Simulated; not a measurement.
# Sc3CoC4: a trial structure relaxed, part 2 of 3

Where does Sc3CoC4 go from the start given, Tl3VS4 type (I-43m, No. 217)?

DFT PBE, scalar-relativistic, plane waves, PAW.

## (3) A loose first relaxation

Input file input.yaml:

```yaml
crystal:
  lattice:
    - [-2.8862546509, 2.8862546509, 2.8862546509]
    - [2.8862546509, -2.8862546509, 2.8862546509]
    - [2.8862546509, 2.8862546509, -2.8862546509]
  atoms:
    - { symbol: Sc, position: [0.0, 0.5, 0.5] }
    - { symbol: Sc, position: [0.5, 0.0, 0.5] }
    - { symbol: Sc, position: [0.5, 0.5, 0.0] }
    - { symbol: Co, position: [0.0, 0.0, 0.0] }
    - { symbol: C, position: [0.334, 0.334, 0.334] }
    - { symbol: C, position: [0.666, 0.0, 0.0] }
    - { symbol: C, position: [0.0, 0.0, 0.666] }
    - { symbol: C, position: [0.0, 0.666, 0.0] }
basis:
  ecutwfc: 420
kpoints:
  mp_grid: { grid: [4, 4, 4] }
hamiltonian:
  xc: pbe
scf:
  occupations: { method: gaussian, width: 0.1 }
  lower_state_search: "off"
output:
  forces: true
  stress: true
  eigenvalues: true
relax:
  adjacent_minimum: "off"
  f_tol: 0.04
  max_steps: 70
  cell: { stress_tol: 0.4 }
```

The run is started by

```sh
$ dft run input.yaml --threads 1 --pin off --max-ram 2560MiB --backend cpu --events-out ev --progress --plain --runs-dir out
```

The program printed:

```text
Warning: RAYON_NUM_THREADS=1 ignored (pool sized by the plan → 1); use --threads N
Engine: dft, aarch64-unknown-linux-gnu
Pseudopotentials: kind: paw
Pseudopotential: Sc, paw, valence charge 11, recommended cutoff 420 eV (normal), Sc.paw
Pseudopotential: Co, paw, valence charge 17, recommended cutoff 420 eV (normal), Co.paw
Pseudopotential: C, paw, valence charge 4, recommended cutoff 420 eV (normal), C.paw
Functional definition: PBE
  parameter kappa = 0.804
  parameter beta = 0.06672455060314922
  exchange = pbe_x(kappa = kappa, mu = beta*pi^2/3)
  correlation = pbe_c(beta = beta)
Crystal: 8 atoms, lattice volume = 96.175 Å³
Basis set: ecut = 420 eV, 1865 PW (Γ), exchange–correlation on 72×72×72 points (8 copies of the dense FFT grid, shifted against one another)
Bands: 41, of which v1, the nominal top of the filled ones, is band 33 counted from 1 (32 counted from 0)
Symmetry: 24 space group operations
Space group: I-43m (ITA 217), of the structure as read, at distance tolerance 4.6e-5 Å
k-points: 8 of 64 (time reversal used)
Non-local potential: Sc, projectors of the file, l = 0: 3, l = 1: 2, l = 2: 3, l = 3: 1
Non-local potential: Co, projectors of the file, l = 0: 3, l = 1: 2, l = 2: 3, l = 3: 1
Non-local potential: C, projectors of the file, l = 0: 2, l = 1: 2, l = 2: 1
PAW form: soft (Blöchl's): semilocal exchange-correlation on the pseudo side does not see the compensation charge
PAW one-centre angular grid: Sc, 590 points (default); XC on 64 Gauss nodes
PAW one-centre angular grid: Co, 590 points (default); XC on 64 Gauss nodes
PAW one-centre angular grid: C, 110 points (default); XC on 64 Gauss nodes
Initial density: superposition of atomic densities (neutral atoms: chi_scale 0, normalization atom), corrected by the library's trained network
Initial wavefunctions: pseudopotential atomic-orbital guess
Functional: x = pbe(κ = 0.804, μ = 0.2195149727645171), c = pbe(β = 0.06672455060314922)
SCF iter   1: F=—  HF=-12533.981070 eV  |F-HF|=—  |Δ(HF+E_count)|=         —  Δρ=3.91e-2  dr2=1.24e0  ethr=1.77e-3  ⟨swp⟩=4.6  Hψ=1139  notcnv=0
preconditioner: auto → Resta (q_TF=auto, 2.562 Å⁻¹)  ε∞=12.3  [insulator: Δε(μ)=0.116 eV  Ē_g=6.579 eV  σ=0.100 eV  W_gap=0.56  n_scr=18 (ndim 8)  ℏωp=22.1 eV  f_vac=0.000  D(μ)=6.21/eV (n_scr^D=54)  ε∞_Penn≈12.3]
SCF iter   2: F=—  HF=-12533.907623 eV  |F-HF|=—  |Δ(HF+E_count)|=   7.34e-2  Δρ=8.57e-3  dr2=9.26e-2  ethr=1.77e-3  ⟨swp⟩=2.0  Hψ=430  notcnv=0  defer=11
preconditioner: auto → Kerker (q_TF=auto, 2.562 Å⁻¹)  [metal: Δε(μ)=0.090 eV  Ē_g=6.610 eV  σ=0.100 eV  W_gap=0.47  n_scr=18 (ndim 8)  ℏωp=22.1 eV  f_vac=0.000  D(μ)=7.61/eV (n_scr^D=86)]
SCF iter   3: F=—  HF=-12533.899497 eV  |F-HF|=—  |Δ(HF+E_count)|=   8.13e-3  Δρ=3.32e-3  dr2=1.52e-2  ethr=1.40e-4  ⟨swp⟩=1.1  Hψ=314  notcnv=0  defer=13
SCF iter   4: F=—  HF=-12533.898615 eV  |F-HF|=—  |Δ(HF+E_count)|=   8.82e-4  Δρ=9.88e-4  dr2=3.82e-4  ethr=2.30e-5  ⟨swp⟩=2.0  Hψ=384  notcnv=0  defer=13
SCF iter   5: F=—  HF=-12533.898715 eV  |F-HF|=—  |Δ(HF+E_count)|=   9.98e-5  Δρ=1.86e-4  dr2=3.18e-5  ethr=5.79e-7  ⟨swp⟩=2.0  Hψ=548  notcnv=0  defer=13
SCF iter   6: F=—  HF=-12533.898700 eV  |F-HF|=—  |Δ(HF+E_count)|=   1.46e-5  Δρ=1.13e-4  dr2=8.85e-6  ethr=4.82e-8  ⟨swp⟩=2.0  Hψ=380  notcnv=0  defer=13
SCF iter   7: F=—  HF=-12533.898701 eV  |F-HF|=—  |Δ(HF+E_count)|=   7.64e-7  Δρ=3.19e-5  dr2=9.21e-7  ethr=1.34e-8  ⟨swp⟩=2.0  Hψ=353  notcnv=0  defer=13
SCF iter   8: F=—  HF=-12533.898701 eV  |F-HF|=—  |Δ(HF+E_count)|=   3.87e-8  Δρ=1.62e-5  dr2=2.00e-7  ethr=1.52e-10  ⟨swp⟩=9.2  Hψ=1227  notcnv=0
SCF iter   9: F=-12533.898701 eV  HF=-12533.898701 eV  |F-HF|=1.34e-9  |Δ(HF+E_count)|=   9.49e-9  Δρ=1.48e-6  dr2=1.78e-9  ethr=1.52e-10  ⟨swp⟩=4.0  Hψ=986  notcnv=0
SCF 1 converged in 9 iterations: F = -12533.898701 eV  dr2 = 1.78e-9
relax step   1: F+E_penalty+E_count = -12533.89870090 eV  Δ(F+E_penalty+E_count) = +0.000e0 eV  max|allowed force component| = 2.248e0 eV/Å  Δτ_max = 0.0000 Å  P = +8.485 GPa  Ω = 96.175 Å³  (9 SCF iters, dr2 threshold 1.00e-7 eV, accepted)
Crystal: 8 atoms, lattice volume = 90.623 Å³
Basis set: ecut = 420 eV, 1745 PW (Γ), exchange–correlation on 72×72×72 points (8 copies of the dense FFT grid, shifted against one another)
Initial density: handed on by an earlier stage of this run
Initial wavefunctions: those handed on with the density
iter 1 solved again at ethr=4.36e-4 eV; its pass at ethr=3.10e-3 eV (dr2=2.88e-1 eV) is discarded
SCF iter   1: F=—  HF=-12534.579366 eV  |F-HF|=—  |Δ(HF+E_count)|=         —  Δρ=1.82e-2  dr2=3.04e-1  ethr=4.36e-4  ⟨swp⟩=1.2  Hψ=1602  notcnv=0
preconditioner: auto → Kerker (q_TF=auto, 2.588 Å⁻¹)  [metal: Δε(μ)=0.096 eV  Ē_g=14.530 eV  σ=0.100 eV  W_gap=0.49  n_scr=18 (ndim 8)  ℏωp=28.1 eV  f_vac=0.000  D(μ)=7.37/eV (n_scr^D=78)]
SCF iter   2: F=—  HF=-12534.562341 eV  |F-HF|=—  |Δ(HF+E_count)|=   1.70e-2  Δρ=7.27e-3  dr2=6.60e-2  ethr=4.36e-4  ⟨swp⟩=1.9  Hψ=353  notcnv=0
SCF iter   3: F=—  HF=-12534.554702 eV  |F-HF|=—  |Δ(HF+E_count)|=   7.64e-3  Δρ=2.79e-3  dr2=9.31e-3  ethr=1.00e-4  ⟨swp⟩=1.0  Hψ=328  notcnv=0
SCF iter   4: F=—  HF=-12534.554020 eV  |F-HF|=—  |Δ(HF+E_count)|=   6.82e-4  Δρ=8.30e-4  dr2=3.34e-4  ethr=1.41e-5  ⟨swp⟩=2.0  Hψ=370  notcnv=0
SCF iter   5: F=—  HF=-12534.554028 eV  |F-HF|=—  |Δ(HF+E_count)|=   8.36e-6  Δρ=2.10e-4  dr2=2.37e-5  ethr=5.07e-7  ⟨swp⟩=2.0  Hψ=580  notcnv=0
SCF iter   6: F=—  HF=-12534.554031 eV  |F-HF|=—  |Δ(HF+E_count)|=   3.27e-6  Δρ=6.54e-5  dr2=3.07e-6  ethr=3.58e-8  ⟨swp⟩=2.0  Hψ=378  notcnv=0
SCF iter   7: F=-12534.554031 eV  HF=-12534.554031 eV  |F-HF|=3.54e-8  |Δ(HF+E_count)|=   2.53e-7  Δρ=1.08e-5  dr2=9.95e-8  ethr=1.21e-9  ⟨swp⟩=5.5  Hψ=1409  notcnv=0
SCF 2 converged in 7 iterations: F = -12534.554031 eV  dr2 = 9.95e-8
relax step   2: F+E_penalty+E_count = -12534.55403146 eV  Δ(F+E_penalty+E_count) = -6.553e-1 eV  max|allowed force component| = 1.142e0 eV/Å  Δτ_max = 0.0859 Å  P = +11.603 GPa  Ω = 90.623 Å³  energy of the carried Pulay correction = +9.808e-3 eV  (7 SCF iters, dr2 threshold 8.00e-7 eV, accepted)
Crystal: 8 atoms, lattice volume = 93.049 Å³
iter 1 solved again at ethr=5.06e-4 eV; its pass at ethr=3.10e-3 eV (dr2=3.34e-1 eV) is discarded
SCF iter   1: F=—  HF=-12534.894866 eV  |F-HF|=—  |Δ(HF+E_count)|=         —  Δρ=2.19e-2  dr2=3.45e-1  ethr=5.06e-4  ⟨swp⟩=1.1  Hψ=1538  notcnv=0
preconditioner: auto → Kerker (q_TF=auto, 2.577 Å⁻¹)  [metal: Δε(μ)=0.034 eV  Ē_g=6.381 eV  σ=0.100 eV  W_gap=0.19  n_scr=18 (ndim 8)  ℏωp=22.4 eV  f_vac=0.000  D(μ)=9.39/eV (n_scr^D=134)]
SCF iter   2: F=—  HF=-12534.868398 eV  |F-HF|=—  |Δ(HF+E_count)|=   2.65e-2  Δρ=5.21e-3  dr2=2.31e-2  ethr=5.06e-4  ⟨swp⟩=2.0  Hψ=376  notcnv=0
SCF iter   3: F=—  HF=-12534.865118 eV  |F-HF|=—  |Δ(HF+E_count)|=   3.28e-3  Δρ=1.36e-3  dr2=1.53e-3  ethr=3.49e-5  ⟨swp⟩=1.6  Hψ=396  notcnv=0
SCF iter   4: F=—  HF=-12534.865146 eV  |F-HF|=—  |Δ(HF+E_count)|=   2.75e-5  Δρ=8.63e-4  dr2=5.87e-4  ethr=2.31e-6  ⟨swp⟩=2.0  Hψ=593  notcnv=0
SCF iter   5: F=—  HF=-12534.865123 eV  |F-HF|=—  |Δ(HF+E_count)|=   2.29e-5  Δρ=9.91e-5  dr2=1.00e-5  ethr=8.90e-7  ⟨swp⟩=1.0  Hψ=328  notcnv=0
SCF iter   6: F=—  HF=-12534.865124 eV  |F-HF|=—  |Δ(HF+E_count)|=   6.33e-7  Δρ=5.56e-5  dr2=2.58e-6  ethr=1.21e-9  ⟨swp⟩=6.1  Hψ=1326  notcnv=0
SCF iter   7: F=-12534.865124 eV  HF=-12534.865124 eV  |F-HF|=6.72e-8  |Δ(HF+E_count)|=   6.47e-8  Δρ=1.39e-5  dr2=1.52e-7  ethr=1.21e-9  ⟨swp⟩=5.0  Hψ=1198  notcnv=0
SCF 3 converged in 7 iterations: F = -12534.865124 eV  dr2 = 1.52e-7
relax step   3: F+E_penalty+E_count = -12534.86512372 eV  Δ(F+E_penalty+E_count) = -3.111e-1 eV  max|allowed force component| = 3.850e-1 eV/Å  Δτ_max = 0.0402 Å  P = +3.389 GPa  Ω = 93.049 Å³  energy of the carried Pulay correction = +5.452e-3 eV  (7 SCF iters, dr2 threshold 8.00e-7 eV, accepted)
Crystal: 8 atoms, lattice volume = 94.291 Å³
iter 1 solved again at ethr=2.06e-4 eV; its pass at ethr=3.10e-3 eV (dr2=1.36e-1 eV) is discarded
SCF iter   1: F=—  HF=-12534.920453 eV  |F-HF|=—  |Δ(HF+E_count)|=         —  Δρ=1.41e-2  dr2=1.43e-1  ethr=2.06e-4  ⟨swp⟩=1.0  Hψ=1501  notcnv=0
preconditioner: auto → Kerker (q_TF=auto, 2.571 Å⁻¹)  [metal: Δε(μ)=0.049 eV  Ē_g=6.239 eV  σ=0.100 eV  W_gap=0.27  n_scr=18 (ndim 8)  ℏωp=22.3 eV  f_vac=0.000  D(μ)=8.80/eV (n_scr^D=134)]
SCF iter   2: F=—  HF=-12534.910022 eV  |F-HF|=—  |Δ(HF+E_count)|=   1.04e-2  Δρ=3.60e-3  dr2=1.07e-2  ethr=2.06e-4  ⟨swp⟩=1.0  Hψ=328  notcnv=0
SCF iter   3: F=—  HF=-12534.908694 eV  |F-HF|=—  |Δ(HF+E_count)|=   1.33e-3  Δρ=8.00e-4  dr2=5.18e-4  ethr=1.62e-5  ⟨swp⟩=1.0  Hψ=328  notcnv=0
SCF iter   4: F=—  HF=-12534.908720 eV  |F-HF|=—  |Δ(HF+E_count)|=   2.58e-5  Δρ=4.65e-4  dr2=1.79e-4  ethr=7.84e-7  ⟨swp⟩=2.0  Hψ=463  notcnv=0
SCF iter   5: F=—  HF=-12534.908712 eV  |F-HF|=—  |Δ(HF+E_count)|=   8.13e-6  Δρ=5.22e-5  dr2=2.84e-6  ethr=2.71e-7  ⟨swp⟩=1.0  Hψ=328  notcnv=0
SCF iter   6: F=-12534.908712 eV  HF=-12534.908712 eV  |F-HF|=4.00e-7  |Δ(HF+E_count)|=   1.91e-7  Δρ=2.72e-5  dr2=6.64e-7  ethr=1.21e-9  ⟨swp⟩=5.4  Hψ=1275  notcnv=0
SCF 4 converged in 6 iterations: F = -12534.908712 eV  dr2 = 6.64e-7
relax step   4: F+E_penalty+E_count = -12534.90871181 eV  Δ(F+E_penalty+E_count) = -4.359e-2 eV  max|allowed force component| = 1.333e-2 eV/Å  Δτ_max = 0.0290 Å  P = -0.691 GPa  Ω = 94.291 Å³  energy of the carried Pulay correction = +3.264e-3 eV  (6 SCF iters, dr2 threshold 8.00e-7 eV, accepted)
Crystal: 8 atoms, lattice volume = 93.891 Å³
iter 1 solved again at ethr=6.19e-6 eV; its pass at ethr=3.10e-3 eV (dr2=4.08e-3 eV) is discarded
SCF iter   1: F=—  HF=-12534.910564 eV  |F-HF|=—  |Δ(HF+E_count)|=         —  Δρ=2.19e-3  dr2=3.96e-3  ethr=6.19e-6  ⟨swp⟩=2.0  Hψ=1256  notcnv=0
preconditioner: auto → Kerker (q_TF=auto, 2.573 Å⁻¹)  [metal: Δε(μ)=0.034 eV  Ē_g=6.264 eV  σ=0.100 eV  W_gap=0.19  n_scr=18 (ndim 8)  ℏωp=22.3 eV  f_vac=0.000  D(μ)=8.54/eV (n_scr^D=86)]
SCF iter   2: F=—  HF=-12534.910335 eV  |F-HF|=—  |Δ(HF+E_count)|=   2.29e-4  Δρ=6.89e-4  dr2=5.17e-4  ethr=6.00e-6  ⟨swp⟩=1.0  Hψ=328  notcnv=0
SCF iter   3: F=—  HF=-12534.910277 eV  |F-HF|=—  |Δ(HF+E_count)|=   5.87e-5  Δρ=1.34e-4  dr2=2.93e-5  ethr=7.83e-7  ⟨swp⟩=1.0  Hψ=328  notcnv=0
SCF iter   4: F=—  HF=-12534.910276 eV  |F-HF|=—  |Δ(HF+E_count)|=   5.71e-7  Δρ=5.61e-5  dr2=1.72e-6  ethr=4.44e-8  ⟨swp⟩=2.0  Hψ=366  notcnv=0
iter 5 did not close the SCF: its close was put off for the readings that it lacked (scf_convergence_deferred on its scf_iter line)
SCF iter   5: F=-12534.910276 eV  HF=-12534.910276 eV  |F-HF|=1.21e-7  |Δ(HF+E_count)|=   8.59e-8  Δρ=1.67e-5  dr2=2.13e-7  ethr=2.60e-9  ⟨swp⟩=2.0  Hψ=558  notcnv=0
SCF iter   6: F=-12534.910276 eV  HF=-12534.910276 eV  |F-HF|=1.38e-8  |Δ(HF+E_count)|=   3.04e-9  Δρ=6.02e-6  dr2=3.26e-8  ethr=3.23e-10  ⟨swp⟩=2.0  Hψ=954  notcnv=0
SCF 5 converged in 6 iterations: F = -12534.910276 eV  dr2 = 3.26e-8
relax step   5: F+E_penalty+E_count = -12534.91027586 eV  Δ(F+E_penalty+E_count) = -1.564e-3 eV  max|allowed force component| = 1.093e-3 eV/Å  Δτ_max = 0.0006 Å  P = -0.018 GPa  Ω = 93.891 Å³  energy of the carried Pulay correction = +3.966e-3 eV  (6 SCF iters, dr2 threshold 8.00e-7 eV, accepted)
Initial wavefunctions: pseudopotential atomic-orbital guess (no wavefunctions were taken with the density)
iter 1 solved again at ethr=1.50e-7 eV; its pass at ethr=3.10e-3 eV (dr2=9.87e-5 eV) is discarded
SCF iter   1: F=—  HF=-12534.906776 eV  |F-HF|=—  |Δ(HF+E_count)|=         —  Δρ=1.16e-4  dr2=2.87e-6  ethr=1.50e-7  ⟨swp⟩=3.1  Hψ=1839  notcnv=0
preconditioner: auto → Kerker (q_TF=auto, 2.573 Å⁻¹)  [metal: Δε(μ)=0.037 eV  Ē_g=6.264 eV  σ=0.100 eV  W_gap=0.20  n_scr=18 (ndim 8)  ℏωp=22.3 eV  f_vac=0.000  D(μ)=8.58/eV (n_scr^D=86)]
SCF iter   2: F=—  HF=-12534.906762 eV  |F-HF|=—  |Δ(HF+E_count)|=   1.34e-5  Δρ=8.22e-5  dr2=2.50e-6  ethr=4.36e-9  ⟨swp⟩=2.1  Hψ=593  notcnv=0
SCF iter   3: F=—  HF=-12534.906763 eV  |F-HF|=—  |Δ(HF+E_count)|=   4.18e-7  Δρ=1.79e-5  dr2=1.27e-7  ethr=3.79e-9  ⟨swp⟩=2.0  Hψ=336  notcnv=0
SCF iter   4: F=—  HF=-12534.906763 eV  |F-HF|=—  |Δ(HF+E_count)|=   7.61e-9  Δρ=3.44e-6  dr2=2.66e-9  ethr=1.92e-10  ⟨swp⟩=2.0  Hψ=433  notcnv=0
iter 5 did not close the SCF: its close was put off for the readings that it lacked (scf_convergence_deferred on its scf_iter line)
SCF iter   5: F=-12534.906763 eV  HF=-12534.906763 eV  |F-HF|=2.16e-9  |Δ(HF+E_count)|=   7.82e-9  Δρ=2.21e-6  dr2=3.69e-9  ethr=4.03e-12  ⟨swp⟩=2.0  Hψ=594  notcnv=0
SCF iter   6: F=-12534.906763 eV  HF=-12534.906763 eV  |F-HF|=3.71e-10  |Δ(HF+E_count)|=  2.55e-10  Δρ=6.02e-7  dr2=3.63e-10  ethr=4.03e-12  ⟨swp⟩=2.5  Hψ=973  notcnv=0
SCF 6 converged in 6 iterations: F = -12534.906763 eV  dr2 = 3.63e-10
relax step   6: F+E_penalty+E_count = -12534.90676276 eV  Δ(F+E_penalty+E_count) = +3.513e-3 eV  max|allowed force component| = 1.464e-3 eV/Å  Δτ_max = 0.0000 Å  P = -0.077 GPa  Ω = 93.891 Å³  stress off target by 7.69e-2 GPa  SCF on the basis re-selected at this cell (its energy is not comparable with the rows above)  (6 SCF iters)
basis re-selected at this cell: Δ(F+E_penalty+E_count) = +3.513e-3 eV, ΔP = -0.059 GPa vs the last step (what re-selecting the basis moved, of the pressure what is left beyond the Pulay correction that the steps carried, after the strain that the cell walked since its last selection, with what the two solves' SCF thresholds leave and, on support functions, any second-order correction that the steps lacked; it is no measure of the basis error at this ecutwfc). This SCF's stress stands 7.69e-2 GPa from its target on what of the cell is left free (relax.cell.stress_tol is 4.00e-1 GPa) and its largest allowed force component is 1.46e-3 eV/Å (relax.f_tol is 4.00e-2 eV/Å): within both
SCF converged after 6 iterations
Free energy (F): -12534.906763 eV
Harris-Foulkes:  -12534.906763 eV  (|F-HF|=3.71e-10)
Internal energy: -12534.863890 eV  (E = F + TS)
E sigma→0 (E₀):  -12534.885327 eV
Entropy (-TS):   -0.042872 eV (-5.359 meV/atom)
Fermi energy:    12.351987 eV
--- Per-component energies (eV) ---
  E_band       = -672.264487
  E_kinetic    = 1590.138828
  E_local      = -6362.525347  (includes V_loc(G=0)·N_el)
  E_nonlocal   = 799.688091
  E_hartree    = 2494.265956
  E_xc         = -667.770118
  E_vxc        = -835.738593  (∫ρ·V_xc dr)
  E_paw        = -4770.610186  (= ΣΔE_a)
  E_vpaw       = -852.360784  (= ΣTr[D̂ρ^β])
  E_aug_tail   = 0.000107  (compensation charges beyond the density's cutoff)
  E_ewald      = -5618.051222
  E_smearing   = -0.042872  (= −TS)
  E_closure    = 0.000000  (closes the sum)
  Σ components = -12534.906763   (vs F -12534.906763, Δ=0.00e0)
--- Forces (eV/Å), atoms counted from 1 ---
  atom   1  Sc    -0.00000000    -0.00000000     0.00000000
  atom   2  Sc     0.00000000    -0.00000000     0.00000000
  atom   3  Sc     0.00000000    -0.00000000     0.00000000
  atom   4  Co    -0.00000000     0.00000000    -0.00000000
  atom   5  C      0.00146441     0.00146441     0.00146441
  atom   6  C      0.00146441    -0.00146441    -0.00146441
  atom   7  C     -0.00146441    -0.00146441     0.00146441
  atom   8  C     -0.00146441     0.00146441    -0.00146441
  max |Σ_I F_I| component: 1.75e-16 eV/Å
--- Stress (GPa, compression-positive) ---
       -0.076908       0.000000      -0.000000
        0.000000      -0.076908       0.000000
       -0.000000      -0.000000      -0.076908
  P = ⅓ Tr σ = -0.0769 GPa (-0.769 kbar)
--- Band table (eV; the first three rows and the last of 8) ---
  k-point 0: bands = ["-83.7832", "-47.0564", "-47.0564", "-47.0564", "-36.5870", "-36.4445", "-36.4445", "-15.5923", "-15.5923", "-15.5923", "-15.0725", "-15.0725", "-15.0725", "-14.8978", "-14.8978", "-14.8978", "0.1991", "3.0219", "3.0219", "3.0219", "8.4430", "8.4430", "8.7966", "8.7966", "8.7966", "9.1283", "9.6433", "9.6433", "9.6433", "10.6136", "10.6136", "10.6136", "12.3796", "12.3796", "13.8727", "13.8727", "14.7662", "14.7662", "14.7662", "15.6147", "15.6147"]
  k-point 1: bands = ["-83.7832", "-47.0564", "-47.0564", "-47.0564", "-36.5684", "-36.4626", "-36.4452", "-15.5957", "-15.5025", "-15.4927", "-15.1016", "-15.0781", "-15.0683", "-14.9947", "-14.9821", "-14.9027", "0.6566", "2.8186", "2.9894", "3.0594", "7.8050", "8.2916", "8.3214", "8.3550", "8.7740", "9.3230", "9.5508", "10.2686", "10.4378", "10.4759", "10.5656", "10.9061", "12.4213", "12.5048", "13.6173", "13.9040", "13.9878", "14.2564", "14.9194", "15.6519", "15.8537"]
  k-point 2: bands = ["-83.7832", "-47.0564", "-47.0564", "-47.0564", "-36.5381", "-36.4924", "-36.4459", "-15.5990", "-15.2921", "-15.2640", "-15.2583", "-15.2540", "-15.0789", "-15.0637", "-15.0311", "-14.9080", "1.5175", "2.1282", "2.9709", "3.0918", "7.6711", "7.8298", "8.1997", "8.2698", "8.6221", "9.5618", "9.5945", "10.2530", "10.3986", "10.5173", "11.0080", "11.2919", "12.3425", "12.4934", "12.8110", "13.8443", "13.9964", "14.1525", "15.1382", "15.5624", "15.6506"]
  k-point 7: bands = ["-83.7832", "-47.0564", "-47.0564", "-47.0564", "-36.5364", "-36.5364", "-36.4025", "-15.6205", "-15.6205", "-15.6205", "-15.0495", "-15.0495", "-15.0495", "-14.9060", "-14.9060", "-14.9060", "2.2330", "2.7546", "2.7546", "2.7546", "7.0972", "7.0972", "7.6964", "7.6964", "7.6964", "9.3505", "10.3965", "10.3965", "10.3965", "10.5285", "10.5285", "12.2526", "12.2526", "12.2526", "12.8904", "14.1685", "14.1685", "14.1685", "14.6146", "14.6146", "16.2485"]
--- Relaxed structure (5 steps of the walk, 5 accepted, 1 SCFs on fresh bases) ---
  F+E_penalty+E_count = -12534.90676276 eV   max|allowed force component| = 1.464e-3 eV/Å   (the final SCF, on the basis selected at the relaxed cell)
  cell:  # Å, volume = 93.8908 Å³
    - [-2.8632180567160503, 2.8632180567160503, 2.8632180567160503]
    - [2.8632180567160503, -2.8632180567160503, 2.8632180567160503]
    - [2.8632180567160503, 2.8632180567160503, -2.8632180567160503]
  atoms:
    - { symbol: Sc, position: [-2.2773374028669914e-19, 0.5, 0.5] }
    - { symbol: Sc, position: [0.5, 4.554674805733971e-19, 0.5] }
    - { symbol: Sc, position: [0.5, 0.5, 3.779910534655514e-19] }
    - { symbol: Co, position: [-2.2773374028669885e-19, 4.554674805733976e-19, 3.7799105346555157e-19] }
    - { symbol: C, position: [0.36513756205418857, 0.36513756205418857, 0.36513756205418857] }
    - { symbol: C, position: [0.6348624379458115, 0.0, 0.0] }
    - { symbol: C, position: [0.0, 0.0, 0.6348624379458115] }
    - { symbol: C, position: [0.0, 0.6348624379458115, 0.0] }
```

It took 24 s on 1 thread of Arm Neoverse V1, shared host; peak memory 0.33 GiB.

The steps of the relaxation:

```csv
step,energy from step 1 (eV/cell),largest force component (eV/Å),pressure (GPa),volume (Å³)
1,0.0000,2.2481,8.49,96.18
2,-0.6553,1.1422,11.60,90.62
3,-0.9664,0.3850,3.39,93.05
4,-1.0100,0.0133,-0.69,94.29
5,-1.0116,0.0011,-0.02,93.89
6,-1.0081,0.0015,-0.08,93.89
```

Step 1 is the start. Step 6 repeats the geometry before it on a plane-wave basis chosen anew for that cell, so its energy need not be comparable with the rows above.

Lengths and angles in the start's conventional setting:

|  | before | after | change |
| --- | --- | --- | --- |
| a (Å) | 5.773 | 5.726 | -0.8 % |
| b (Å) | 5.773 | 5.726 | -0.8 % |
| c (Å) | 5.773 | 5.726 | -0.8 % |
| volume (Å³/atom) | 12.02 | 11.74 | -2.4 % |
| shortest distance (Å) | 1.670 | 1.811 | +8.5 % |
| space group (0.01 Å) | I-43m | I-43m | same |

The run keeps the 24 symmetry operations of the start, so it could not have lowered the symmetry.

(Part 2 of 3 ends here.)
